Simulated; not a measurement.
**BClF₂H₄Si (built from SMILES Cl.FB(F)[SiH3]): a barrier at many levels of theory**

How high is the barrier of this step (B1–Cl6 formed, Si2–H5 shortened, H5–H9 formed, Si2–H9 broken, H5–Cl6 broken), and how far do cheaper methods land from CCSD(T)?

The runs use an electronic-structure code, Gaussian basis; single points in def2-TZVPP on PBE0-D4/def2-TZVP structures.

Levels: SPW92, PBE-D4, BLYP-D4, r2SCAN-D4, B97M-V, PBE0-D4, B3LYP-D4, r2SCAN0-D4, BHLYP-D4, CAM-B3LYP-D4, wB97X-V, wB97M-V, B2PLYP, PBE-QIDH, RPA on PBE, Hartree-Fock, MP2, CCSD, CCSD(T). The reference is CCSD(T) at the basis limit, from triple and quadruple zeta. Zero-point energies come from PBE0-D4 vibrations.

Cores are frozen in the correlated methods. B3LYP uses VWN-RPA correlation. B2PLYP carries no dispersion term here.

23 further runs of the same task are left out: 23 set aside as unsound or not needed.

**1. Start, saddle and end, as given**

Charge 0, multiplicity 1. The folders r, ts and p hold the start, the saddle and the end; their coordinates stand in the first inputs.

| pair | r (Å) | ts (Å) | p (Å) |
| --- | --- | --- | --- |
| B1–Cl6 | 3.231 | 1.991 | 1.889 |
| Si2–H5 | 4.025 | 1.878 | 1.840 |
| H5–H9 | 3.807 | 0.871 | 0.795 |
| Si2–H9 | 1.485 | 1.708 | 1.842 |
| H5–Cl6 | 1.281 | 1.848 | 2.382 |

**2. wB97M-V/def2-TZVPP**

File r/in.yaml:

```yaml
crystal:
  periodic: [false, false, false]
  atoms:
    - {symbol: B, position_ang: [-0.782384, -0.741085, 0.258537]}
    - {symbol: Si, position_ang: [-0.487723, 1.254162, 0.014828]}
    - {symbol: F, position_ang: [-0.783122, -1.584582, -0.764152]}
    - {symbol: F, position_ang: [-1.029587, -1.270986, 1.440682]}
    - {symbol: H, position_ang: [1.954977, -1.813431, -0.891571]}
    - {symbol: Cl, position_ang: [2.422491, -1.099015, 0.063123]}
    - {symbol: H, position_ang: [-1.809118, 1.940400, 0.033502]}
    - {symbol: H, position_ang: [0.338006, 1.784905, 1.129168]}
    - {symbol: H, position_ang: [0.176559, 1.529536, -1.284116]}
basis:
  gaussian: {orbitals: def2-TZVPP}
hamiltonian: {xc: {name: wB97M-V}}
```

File ts/in.yaml:

```yaml
crystal:
  periodic: [false, false, false]
  atoms:
    - {symbol: B, position_ang: [-0.452313, -1.126965, 0.388717]}
    - {symbol: Si, position_ang: [-0.346743, 0.946800, 0.093242]}
    - {symbol: F, position_ang: [-1.245289, -1.731505, -0.525322]}
    - {symbol: F, position_ang: [-0.656113, -1.479737, 1.675630]}
    - {symbol: H, position_ang: [1.154993, 0.216295, -0.766339]}
    - {symbol: Cl, position_ang: [1.447536, -1.479453, -0.092080]}
    - {symbol: H, position_ang: [-1.180001, 1.791355, -0.809070]}
    - {symbol: H, position_ang: [0.336765, 1.843831, 1.061294]}
    - {symbol: H, position_ang: [0.941263, 1.019281, -1.026072]}
basis:
  gaussian: {orbitals: def2-TZVPP}
hamiltonian: {xc: {name: wB97M-V}}
```

File p/in.yaml:

```yaml
crystal:
  periodic: [false, false, false]
  atoms:
    - {symbol: B, position_ang: [-0.406079, -1.231605, 0.420318]}
    - {symbol: Si, position_ang: [-0.323964, 0.899922, 0.181188]}
    - {symbol: F, position_ang: [-1.093987, -1.750672, -0.628056]}
    - {symbol: F, position_ang: [-0.883049, -1.543583, 1.647199]}
    - {symbol: H, position_ang: [1.011717, 0.419153, -0.988933]}
    - {symbol: Cl, position_ang: [1.449144, -1.554887, 0.269961]}
    - {symbol: H, position_ang: [-1.133174, 1.825432, -0.670776]}
    - {symbol: H, position_ang: [0.549884, 1.782105, 1.001553]}
    - {symbol: H, position_ang: [0.829607, 1.154036, -1.232453]}
basis:
  gaussian: {orbitals: def2-TZVPP}
hamiltonian: {xc: {name: wB97M-V}}
```

No record of the launch command was kept for these runs.

The runs that follow: CCSD(T)/def2-TZVPP; MP2/def2-QZVPP; Vibrations of the start structure; Vibrations of the end structure.

What does the calculation give? Wanted: barrier, CCSD(T)/CBS; reverse barrier, CCSD(T)/CBS; step energy, CCSD(T)/CBS; barrier with zero-point energy; step energy with zero-point energy; imaginary mode at the saddle; largest T1 diagnostic.

**Answer**, as computed:

```
                          quantity          value
              barrier, CCSD(T)/CBS   128.4 kJ/mol
      reverse barrier, CCSD(T)/CBS    10.3 kJ/mol
          step energy, CCSD(T)/CBS  +118.1 kJ/mol
    barrier with zero-point energy   127.8 kJ/mol
step energy with zero-point energy  +118.5 kJ/mol
      imaginary mode at the saddle      396i cm⁻¹
             largest T1 diagnostic          0.013
```

In words: The functionals run from B2PLYP, off by +0.7 kJ/mol, to SPW92, off by -72.2 kJ/mol, against CCSD(T)/CBS. Mean unsigned error by rung: LDA 72.2, GGA 28.2, meta-GGA 16.5, hybrid 14.2, range-separated hybrid 3.0, double hybrid 5.3 kJ/mol. PBE-D4 gives a barrier 39.1 kJ/mol too low, outside chemical accuracy (1 kcal/mol, 4.2 kJ/mol). Every functional without exact exchange puts the barrier too low, the usual mark of self-interaction error, which favours the spread-out density of a saddle. The barrier rises with the share of exact exchange, from BLYP-D4 through B3LYP-D4 to BHLYP-D4 (-17.2, -6.4, +11.9 kJ/mol). Hartree-Fock, with no correlation, is off by +67.0 kJ/mol. Zero-point motion lowers the barrier by 0.6 kJ/mol.

Timing: 135 of the runs behind this (inputs of 2 to 9 atoms) took 0.15 s to 2.8 min of wall time each (median 2.3 s), on 4 threads (processor not recorded). Of these: PBE-D4/def2-TZVPP (7 runs, 2 to 9 atoms), 0.21 to 2.1 s each; PBE0-D4/def2-TZVPP (7 runs, 2 to 9 atoms), 0.2 to 3.1 s each; r2SCAN-D4/def2-TZVPP (7 runs, 2 to 9 atoms), 0.56 to 4.3 s each; B97M-V/def2-TZVPP (7 runs, 2 to 9 atoms), 0.51 to 9.6 s each; MP2/def2-QZVPP (5 runs, 4 to 9 atoms), 3.2 to 20 s each; PBE0-D4/def2-TZVP (2 runs, 9 atoms), 41 s to 2.8 min each. This isn't a like-for-like benchmark. The program was a development build.
